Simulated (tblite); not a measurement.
# C5H8 (1,4-pentadiene): GFN1-xTB

What is the electronic atomisation energy of C5H8 (1,4-pentadiene) at GFN1-xTB? Input form: a Python script.

The results are computed with tblite 0.8.0.

10 further runs of the same task are left out: 10 set aside as unsound or not needed.

## 1. The molecule

C5H8 has 13 atoms, charge 0, and is taken as a singlet. SMILES: `C=CCC=C`. The coordinates come from a GFN2-xTB relaxation. This is one conformer, not always the lowest.

Bond lengths: C1–C2 1.319 Å, C2–C3 1.500 Å, C3–C4 1.499 Å, C4–C5 1.319 Å, C1–H6 1.078 Å, C1–H7 1.077 Å, C2–H8 1.082 Å, C3–H9 1.093 Å, C3–H10 1.093 Å, C4–H11 1.082 Å, C5–H12 1.078 Å, C5–H13 1.077 Å. Some angles: C1–C2–C3 124.6°, C2–C3–C4 110.1°, C3–C4–C5 124.5°, C1–C2–H8 120.5°, C3–C2–H8 114.9°, C2–C1–H6 121.7°, C2–C1–H7 122.1°, C2–C3–H9 109.5°, C2–C3–H10 109.5°, C4–C3–H9 109.6°.

## 2. Energy and gradient at GFN1-xTB

Input file job.py:

```python
import json
import numpy as np
from tblite.interface import Calculator

symbols = ["C", "C", "C", "C", "C", "H", "H", "H", "H", "H", "H", "H", "H"]
numbers = np.array([6, 6, 6, 6, 6, 1, 1, 1, 1, 1, 1, 1, 1])
positions = np.array([  # bohr
    [-1.712640, 3.022371, -2.752178],
    [0.062720, 1.643570, -1.674127],
    [-0.309329, -1.000969, -0.724615],
    [0.102726, -1.094605, 2.077187],
    [1.905316, -2.402012, 3.197681],
    [-3.593957, 2.300912, -3.052059],
    [-1.364193, 4.920488, -3.396291],
    [1.938481, 2.405962, -1.385831],
    [-2.229367, -1.625788, -1.163259],
    [1.029391, -2.265290, -1.660861],
    [-1.191189, 0.044238, 3.177064],
    [3.219678, -3.543085, 2.138395],
    [2.142364, -2.405791, 5.218876],
])

calc = Calculator("GFN1-xTB", numbers, positions, charge=0, uhf=0)
calc.set("accuracy", 0.1)
calc.add("spin-polarization", 1.0)
result = calc.singlepoint()

print(f"Energy: {result.get('energy') * 2625.4996:.8f} kJ/mol")
eps = np.atleast_2d(result.get("orbital-energies")) * 27.211386
occ = np.atleast_2d(result.get("orbital-occupations"))
filled = occ.sum(axis=0) if eps.shape[0] == 1 else occ[0]
homo = np.nonzero(filled > 0.5)[0].max()
print(f"HOMO {eps[0, homo]:.4f} eV")
if homo + 1 < eps.shape[1]:
    print(f"LUMO {eps[0, homo + 1]:.4f} eV, gap {eps[0, homo + 1] - eps[0, homo]:.4f} eV")
mu = result.get("dipole") * 2.541746
print(f"|mu|: {np.linalg.norm(mu):.4f} D, components " + " ".join(f"{c:.4f}" for c in mu))
q = result.get("charges")
g = result.get("gradient")
print("atom     charge      dE/dx        dE/dy        dE/dz   (Eh/bohr)")
for i, s in enumerate(symbols):
    print(f"{s:<2}{i + 1:<3} {q[i]:9.4f} {g[i, 0]:12.7f} {g[i, 1]:12.7f} {g[i, 2]:12.7f}")
print(f"gradient norm {np.linalg.norm(g):.6f} Eh/bohr")
out = {k: np.asarray(result.get(k)).tolist() for k in ("energy", "gradient", "charges", "dipole", "orbital-energies", "orbital-occupations")}
out.update(symbols=symbols, positions=(positions * 0.529177210903).tolist())
json.dump(out, open("results.json", "w"))
```

On the command line:

```console
$ python job.py
```

Log:

```text
------------------------------------------------------------
  cycle        total energy    energy error   density error
------------------------------------------------------------
      1     -14.81856444125  -1.5086896E+01   4.2990905E-01
      2     -14.81954521600  -9.8077475E-04   2.5732141E-01
      3     -14.81907497254   4.7024346E-04   1.3300420E-02
      4     -14.81967583226  -6.0085972E-04   5.7699406E-04
      5     -14.81967696309  -1.1308346E-06   1.4376640E-04
      6     -14.81967700573  -4.2636030E-08   3.2956702E-05
      7     -14.81967700784  -2.1078623E-09   6.5684858E-06
      8     -14.81967700789  -5.4793503E-11   7.9963663E-07
------------------------------------------------------------

 total:                                   0.022 sec
Energy: -38909.05605635 kJ/mol
HOMO -11.8319 eV
LUMO -6.7223 eV, gap 5.1096 eV
|mu|: 0.1385 D, components -0.0329 -0.1087 -0.0794
atom     charge      dE/dx        dE/dy        dE/dz   (Eh/bohr)
C 1     -0.0863    0.0014003    0.0012953   -0.0000315
C 2     -0.0159   -0.0029755   -0.0009484   -0.0003750
C 3     -0.0424    0.0007227    0.0016032    0.0014713
C 4     -0.0159    0.0020450   -0.0016020   -0.0015561
C 5     -0.0862   -0.0011135    0.0010068    0.0012521
H 6      0.0292    0.0035464    0.0002942    0.0008461
H 7      0.0330   -0.0004250   -0.0030900    0.0011218
H 8      0.0264   -0.0032000   -0.0011426   -0.0005506
H 9      0.0348    0.0010887    0.0014213    0.0002157
H 10     0.0349   -0.0004796    0.0010708    0.0015222
H 11     0.0264    0.0023775   -0.0020204   -0.0017892
H 12     0.0291   -0.0026135    0.0020578    0.0009909
H 13     0.0329   -0.0003735    0.0000541   -0.0031177
gradient norm 0.010478 Eh/bohr
```

It took 0.46 s on 1 thread of Intel Xeon at 2.50GHz (Skylake/Cascade Lake), shared host.

## 3. The C atom: the energy at GFN1-xTB

Input file job.py:

```python
import json
import numpy as np
from tblite.interface import Calculator

symbols = ["C"]
numbers = np.array([6])
positions = np.array([
    [0.000000, 0.000000, 0.000000],
]) / 0.5291772

calc = Calculator("GFN1-xTB", numbers, positions, charge=0, uhf=2)
calc.set("verbosity", 0)
calc.set("accuracy", 0.1)
calc.add("spin-polarization", 1.0)
result = calc.singlepoint()

print(f"Energy: {result.get('energy') * 27.211386:.8f} eV")
eps = np.atleast_2d(result.get("orbital-energies")) * 27.211386
occ = np.atleast_2d(result.get("orbital-occupations"))
filled = occ.sum(axis=0) if eps.shape[0] == 1 else occ[0]
homo = np.nonzero(filled > 0.5)[0].max()
print(f"HOMO {eps[0, homo]:.4f} eV")
if homo + 1 < eps.shape[1]:
    print(f"LUMO {eps[0, homo + 1]:.4f} eV, gap {eps[0, homo + 1] - eps[0, homo]:.4f} eV")
mu = result.get("dipole") * 2.541746
print(f"dipole: {np.linalg.norm(mu):.4f} D, components " + " ".join(f"{c:.4f}" for c in mu))
q = result.get("charges")
print("Charges:", " ".join(f"{s}{i + 1}={c:+.4f}" for i, (s, c) in enumerate(zip(symbols, q))))
out = {k: np.asarray(result.get(k)).tolist() for k in ("energy", "gradient", "charges", "dipole", "orbital-energies", "orbital-occupations")}
out.update(symbols=symbols, positions=(positions * 0.529177210903).tolist())
json.dump(out, open("results.json", "w"))
```

Run the same way, it converges to -1.78467 Eh (log not shown).

## 4. The H atom: the energy at GFN1-xTB

Input file input.xyz:

```xyz
1

H      0.000000     0.000000     0.000000
```

Input file job.py:

```python
import json
import numpy as np
from tblite.interface import Calculator
from tblite.interface import symbols_to_numbers

symbols = list(map(str, np.loadtxt("input.xyz", skiprows=2, usecols=0, dtype=str, ndmin=1)))
numbers = np.array(symbols_to_numbers(symbols))
positions = np.loadtxt("input.xyz", skiprows=2, usecols=(1, 2, 3), ndmin=2) / 0.529177210903

xtb = Calculator("GFN1-xTB", numbers, positions, charge=0, uhf=1)
xtb.set("verbosity", 0)
xtb.set("accuracy", 0.1)
xtb.add("spin-polarization", 1.0)
wfn = xtb.singlepoint()

print(f"Energy: {wfn.get('energy') * 27.211386:.8f} eV")
eps = np.atleast_2d(wfn.get("orbital-energies")) * 27.211386
occ = np.atleast_2d(wfn.get("orbital-occupations"))
filled = occ.sum(axis=0) if eps.shape[0] == 1 else occ[0]
homo = np.nonzero(filled > 0.5)[0].max()
print(f"HOMO {eps[0, homo]:.4f} eV")
if homo + 1 < eps.shape[1]:
    print(f"LUMO {eps[0, homo + 1]:.4f} eV, gap {eps[0, homo + 1] - eps[0, homo]:.4f} eV")
mu = wfn.get("dipole") * 2.541746
print(f"Dipole moment: {np.linalg.norm(mu):.4f} D, components " + " ".join(f"{c:.4f}" for c in mu))
q = wfn.get("charges")
print("Charges:", " ".join(f"{s}{i + 1}={c:+.4f}" for i, (s, c) in enumerate(zip(symbols, q))))
out = {k: np.asarray(wfn.get(k)).tolist() for k in ("energy", "gradient", "charges", "dipole", "orbital-energies", "orbital-occupations")}
out.update(symbols=symbols, positions=(positions * 0.529177210903).tolist())
json.dump(out, open("results.json", "w"))
```

Run the same way, it converges to -0.43724 Eh (log not shown).

## 5. Summary of results

Level: GFN1-xTB.

```
                                     quantity         value
                       molecule: total energy  -14.81968 Eh
                      molecule: dipole moment        0.14 D
                        molecule: HOMO energy     -11.83 eV
                        molecule: LUMO energy      -6.72 eV
                      molecule: HOMO–LUMO gap       5.11 eV
           molecule: largest force on an atom    0.188 eV/Å
                         C atom: total energy   -1.78467 Eh
                        C atom: dipole moment        0.00 D
C atom: HOMO energy (as the program lists it)     -11.29 eV
             C atom: largest force on an atom    0.000 eV/Å
                         H atom: total energy   -0.43724 Eh
                        H atom: dipole moment        0.00 D
H atom: HOMO energy (as the program lists it)     -12.87 eV
             H atom: largest force on an atom    0.000 eV/Å
                electronic atomisation energy     65.263 eV
```

What this shows: Taking the molecule apart into free atoms costs 65.26 eV (1505 kcal/mol), before zero-point energy and without spin-orbit coupling. Tight-binding and semi-empirical models aren't fitted to free atoms, so this value can be far from the true one. Mulliken charges (molecule) run from -0.09 on C1 to +0.03 on H10.
